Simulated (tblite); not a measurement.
# AuCIO (Au(CO)I): GFN2-xTB

What is the electronic atomisation energy of AuCIO (Au(CO)I) at GFN2-xTB? 

The calculation is run with tblite 0.8.0.

17 further runs of the same task are left out: 17 set aside as unsound or not needed.

### 1 The system as given

AuCIO: 4 atoms, total charge 0, spin state singlet. As SMILES, `[O+]#[C-]->[Au][I]`. The shape was relaxed beforehand at GFN2-xTB.

Bond lengths: Au1–C2 1.866 Å, C2–O3 1.132 Å, Au1–I4 2.501 Å. Angles: Au1–C2–O3 180.0°, C2–Au1–I4 180.0°.

### 2 Vibrational wavenumbers at GFN2-xTB

File input.xyz:

```xyz
4
Au(CO)I
Au    -0.005036     0.001672    -0.590764
C      0.010717    -0.003522     1.275446
O      0.020376    -0.006716     2.406934
I     -0.026057     0.008566    -3.091617
```

File job.py:

```python
import json
import numpy as np
from tblite.interface import Calculator
from tblite.interface import symbols_to_numbers
from ase.data import atomic_masses

symbols = list(map(str, np.loadtxt("input.xyz", skiprows=2, usecols=0, dtype=str, ndmin=1)))
numbers = np.array(symbols_to_numbers(symbols))
positions = np.loadtxt("input.xyz", skiprows=2, usecols=(1, 2, 3), ndmin=2) / 0.5291772

tb = Calculator("GFN2-xTB", numbers, positions, charge=0, uhf=0)
tb.set("verbosity", 0)
tb.set("accuracy", 0.01)
result = tb.singlepoint()
h = 0.005  # bohr
n = positions.size
H, D = np.zeros((n, n)), np.zeros((n, 3))
for a in range(n):
    g, d = [], []
    for sign in (1, -1):
        x = positions.ravel().copy()
        x[a] += sign * h
        tb.update(x.reshape(-1, 3))
        y = tb.singlepoint()
        g.append(y.get('gradient').ravel())
        d.append(y.get('dipole'))
    H[a], D[a] = (g[0] - g[1]) / (2 * h), (d[0] - d[1]) / (2 * h)
mass = np.repeat(atomic_masses[numbers], 3)
H = (H + H.T) / 2 / np.sqrt(np.outer(mass, mass))
# project out translations and rotations
com = positions - atomic_masses[numbers] @ positions / atomic_masses[numbers].sum()
T = [np.tile(v, len(numbers)) for v in np.eye(3)] + [np.cross(com, v).ravel() for v in np.eye(3)]
U, sv, _ = np.linalg.svd((np.array(T) * np.sqrt(mass)).T)
Q = U[:, (sv > 1e-3 * sv.max()).sum():]
w, V = np.linalg.eigh(Q.T @ H @ Q)
freq = np.sign(w) * np.sqrt(np.abs(w)) * 5140.487
inten = (((Q @ V).T / np.sqrt(mass)) @ D) ** 2
inten = inten.sum(axis=1) * 974.88
print(f"E = {result.get('energy'):.8f} Eh, max gradient {np.abs(result.get('gradient')).max():.2e} Eh/bohr")
print("mode   frequency/cm^-1   IR/(km/mol)")
for i, (v, s) in enumerate(zip(freq, inten), 1):
    print(f"{i:4d} {v:14.2f} {s:14.3f}")
zpe = freq[freq > 0].sum() / 2 / 219474.63
print(f"imaginary modes: {(freq < -10).sum()}, zero-point energy {zpe:.6f} Eh = {zpe * 2625.4996:.4f} kJ/mol")
out = {k: np.asarray(result.get(k)).tolist() for k in ("energy", "gradient", "charges", "dipole", "orbital-energies", "orbital-occupations")}
out.update(symbols=symbols, positions=(positions * 0.529177210903).tolist(), frequencies=freq.tolist(), intensities=inten.tolist(), zpe=zpe)
json.dump(out, open("results.json", "w"))
```

Run with:

```bash
$ python job.py
```

The program printed:

```text
E = -13.88245298 Eh, max gradient 9.71e-06 Eh/bohr
mode   frequency/cm^-1   IR/(km/mol)
   1          17.56          0.975
   2          17.56          0.975
   3         205.90          3.510
   4         278.22          0.260
   5         278.22          0.260
   6         393.95          5.065
   7        2142.34       1832.333
imaginary modes: 0, zero-point energy 0.007595 Eh = 19.9403 kJ/mol
```

Run time: 0.37 s. Hardware: 1 thread of Intel Xeon at 2.70GHz, shared host.

### 3 The Au atom: a single-point energy at GFN2-xTB

File job.py:

```python
# GFN2-xTB single point with ASE
import json
import numpy as np
from ase import Atoms
from ase.units import Bohr
from tblite.ase import TBLite
from ase.units import kJ, mol as mol_
from ase.units import Debye

system = Atoms(["Au"], positions=Bohr * np.array([
    [0.000000, 0.000000, 0.000000],
]))
start = system.get_positions()

system.calc = TBLite(
    method="GFN2-xTB",
    charge=0,
    multiplicity=2,
    accuracy=0.1,
    spin_polarization=1.0,
)
print(f"E: {system.get_potential_energy() / (kJ / mol_):.6f} kJ/mol")
print(f"Dipole: {np.linalg.norm(system.get_dipole_moment()) / Debye:.4f} D")
for a, q in zip(system, system.get_charges()):
    print(f"{a.symbol}{a.index + 1} {q:+.4f}")
json.dump(dict(energy=system.get_potential_energy(), forces=system.get_forces().tolist(), dipole=system.get_dipole_moment().tolist(), charges=system.get_charges().tolist(),
               symbols=system.get_chemical_symbols(), start=start.tolist(), final=system.positions.tolist()), open("results.json", "w"))
```

Run the same way, it converges to -3.80907 Eh (log not shown).

### 4 The C atom: a single-point energy at GFN2-xTB

File run.py:

```python
# GFN2-xTB single point
import json
import numpy as np
from tblite.interface import Calculator

symbols = ["C"]
numbers = np.array([6])
positions = np.array([
    [0.000000, 0.000000, 0.000000],
]) / 0.529177210903  # angstrom to bohr

calc = Calculator("GFN2-xTB", numbers, positions, charge=0, uhf=2)
calc.set("accuracy", 0.1)
calc.add("spin-polarization", 1.0)
result = calc.singlepoint()

print(f"Energy: {result.get('energy') * 2625.4996:.8f} kJ/mol")
eps = np.atleast_2d(result.get("orbital-energies")) * 27.211386
occ = np.atleast_2d(result.get("orbital-occupations"))
filled = occ.sum(axis=0) if eps.shape[0] == 1 else occ[0]
homo = np.nonzero(filled > 0.5)[0].max()
print(f"HOMO {eps[0, homo]:.4f} eV")
if homo + 1 < eps.shape[1]:
    print(f"LUMO {eps[0, homo + 1]:.4f} eV, gap {eps[0, homo + 1] - eps[0, homo]:.4f} eV")
mu = result.get("dipole") * 2.541746
print(f"|mu|: {np.linalg.norm(mu):.4f} D, components " + " ".join(f"{c:.4f}" for c in mu))
q = result.get("charges")
print("Charges:", " ".join(f"{s}{i + 1}={c:+.4f}" for i, (s, c) in enumerate(zip(symbols, q))))
out = {k: np.asarray(result.get(k)).tolist() for k in ("energy", "gradient", "charges", "dipole", "orbital-energies", "orbital-occupations")}
out.update(symbols=symbols, positions=(positions * 0.529177210903).tolist())
json.dump(out, open("results.json", "w"))
```

Run the same way, it converges to -1.83865 Eh (log not shown).

### 5 The I atom: the energy at GFN2-xTB

File geom.xyz:

```xyz
1

I      0.000000     0.000000     0.000000
```

File job.py:

```python
import json
import numpy as np
from tblite.interface import Calculator
from tblite.interface import symbols_to_numbers

symbols = list(map(str, np.loadtxt("geom.xyz", skiprows=2, usecols=0, dtype=str, ndmin=1)))
numbers = np.array(symbols_to_numbers(symbols))
positions = np.loadtxt("geom.xyz", skiprows=2, usecols=(1, 2, 3), ndmin=2) / 0.5291772

tb = Calculator("GFN2-xTB", numbers, positions, charge=0, uhf=1)
tb.set("verbosity", 0)
tb.set("accuracy", 0.1)
tb.add("spin-polarization", 1.0)
result = tb.singlepoint()

print(f"Total energy: {result.get('energy') * 27.211386:.8f} eV")
eps = np.atleast_2d(result.get("orbital-energies")) * 27.211386
occ = np.atleast_2d(result.get("orbital-occupations"))
filled = occ.sum(axis=0) if eps.shape[0] == 1 else occ[0]
homo = np.nonzero(filled > 0.5)[0].max()
print(f"HOMO {eps[0, homo]:.4f} eV")
if homo + 1 < eps.shape[1]:
    print(f"LUMO {eps[0, homo + 1]:.4f} eV, gap {eps[0, homo + 1] - eps[0, homo]:.4f} eV")
mu = result.get("dipole") * 2.541746
print(f"dipole: {np.linalg.norm(mu):.4f} D, components " + " ".join(f"{c:.4f}" for c in mu))
q = result.get("charges")
print("Charges:", " ".join(f"{s}{i + 1}={c:+.4f}" for i, (s, c) in enumerate(zip(symbols, q))))
out = {k: np.asarray(result.get(k)).tolist() for k in ("energy", "gradient", "charges", "dipole", "orbital-energies", "orbital-occupations")}
out.update(symbols=symbols, positions=(positions * 0.529177210903).tolist())
json.dump(out, open("results.json", "w"))
```

Run the same way, it converges to -3.78537 Eh (log not shown).

### 6 The O atom: the energy at GFN2-xTB

File run.py:

```python
"""GFN2-xTB single point"""
import json
import numpy as np
from tblite.interface import Calculator

symbols = ["O"]
numbers = np.array([8])
positions = np.array([
    [0.000000, 0.000000, 0.000000],
]) / 0.5291772  # angstrom to bohr

xtb = Calculator("GFN2-xTB", numbers, positions, charge=0, uhf=2)
xtb.set("verbosity", 0)
xtb.set("accuracy", 0.1)
xtb.add("spin-polarization", 1.0)
wfn = xtb.singlepoint()

print(f"Energy: {wfn.get('energy') * 2625.4996:.8f} kJ/mol")
eps = np.atleast_2d(wfn.get("orbital-energies")) * 27.211386
occ = np.atleast_2d(wfn.get("orbital-occupations"))
filled = occ.sum(axis=0) if eps.shape[0] == 1 else occ[0]
homo = np.nonzero(filled > 0.5)[0].max()
print(f"HOMO {eps[0, homo]:.4f} eV")
if homo + 1 < eps.shape[1]:
    print(f"LUMO {eps[0, homo + 1]:.4f} eV, gap {eps[0, homo + 1] - eps[0, homo]:.4f} eV")
mu = wfn.get("dipole") * 2.541746
print(f"Dipole moment: {np.linalg.norm(mu):.4f} D, components " + " ".join(f"{c:.4f}" for c in mu))
q = wfn.get("charges")
print("Charges:", " ".join(f"{s}{i + 1}={c:+.4f}" for i, (s, c) in enumerate(zip(symbols, q))))
out = {k: np.asarray(wfn.get(k)).tolist() for k in ("energy", "gradient", "charges", "dipole", "orbital-energies", "orbital-occupations")}
out.update(symbols=symbols, positions=(positions * 0.529177210903).tolist())
json.dump(out, open("results.json", "w"))
```

Run the same way, it converges to -3.82331 Eh (log not shown).

### 7 What came out

At GFN2-xTB:

```
                                     quantity         value
                       molecule: total energy  -13.88245 Eh
                      molecule: dipole moment        7.95 D
                        molecule: HOMO energy     -10.77 eV
                        molecule: LUMO energy      -9.07 eV
                      molecule: HOMO–LUMO gap       1.70 eV
           molecule: largest force on an atom    0.000 eV/Å
         molecule: lowest harmonic wavenumber       18 cm⁻¹
        molecule: highest harmonic wavenumber     2142 cm⁻¹
                  molecule: zero-point energy   19.9 kJ/mol
                        Au atom: total energy   -3.80907 Eh
                       Au atom: dipole moment        0.00 D
            Au atom: largest force on an atom    0.000 eV/Å
                         C atom: total energy   -1.83865 Eh
                        C atom: dipole moment        0.00 D
C atom: HOMO energy (as the program lists it)     -14.11 eV
             C atom: largest force on an atom    0.000 eV/Å
                         I atom: total energy   -3.78537 Eh
                        I atom: dipole moment        0.00 D
I atom: HOMO energy (as the program lists it)     -12.49 eV
I atom: LUMO energy (as the program lists it)      -0.49 eV
             I atom: largest force on an atom    0.000 eV/Å
                         O atom: total energy   -3.82331 Eh
                        O atom: dipole moment        0.00 D
O atom: HOMO energy (as the program lists it)     -17.02 eV
             O atom: largest force on an atom    0.000 eV/Å
                electronic atomisation energy     17.036 eV
```

In words: Taking the molecule apart into free atoms costs 17.04 eV (1644 kJ/mol), before zero-point energy and without spin-orbit coupling. Tight-binding and semi-empirical models aren't fitted to free atoms, so this value can be far from the true one. Mulliken charges (molecule) run from -0.31 on I4 to +0.23 on Au1.
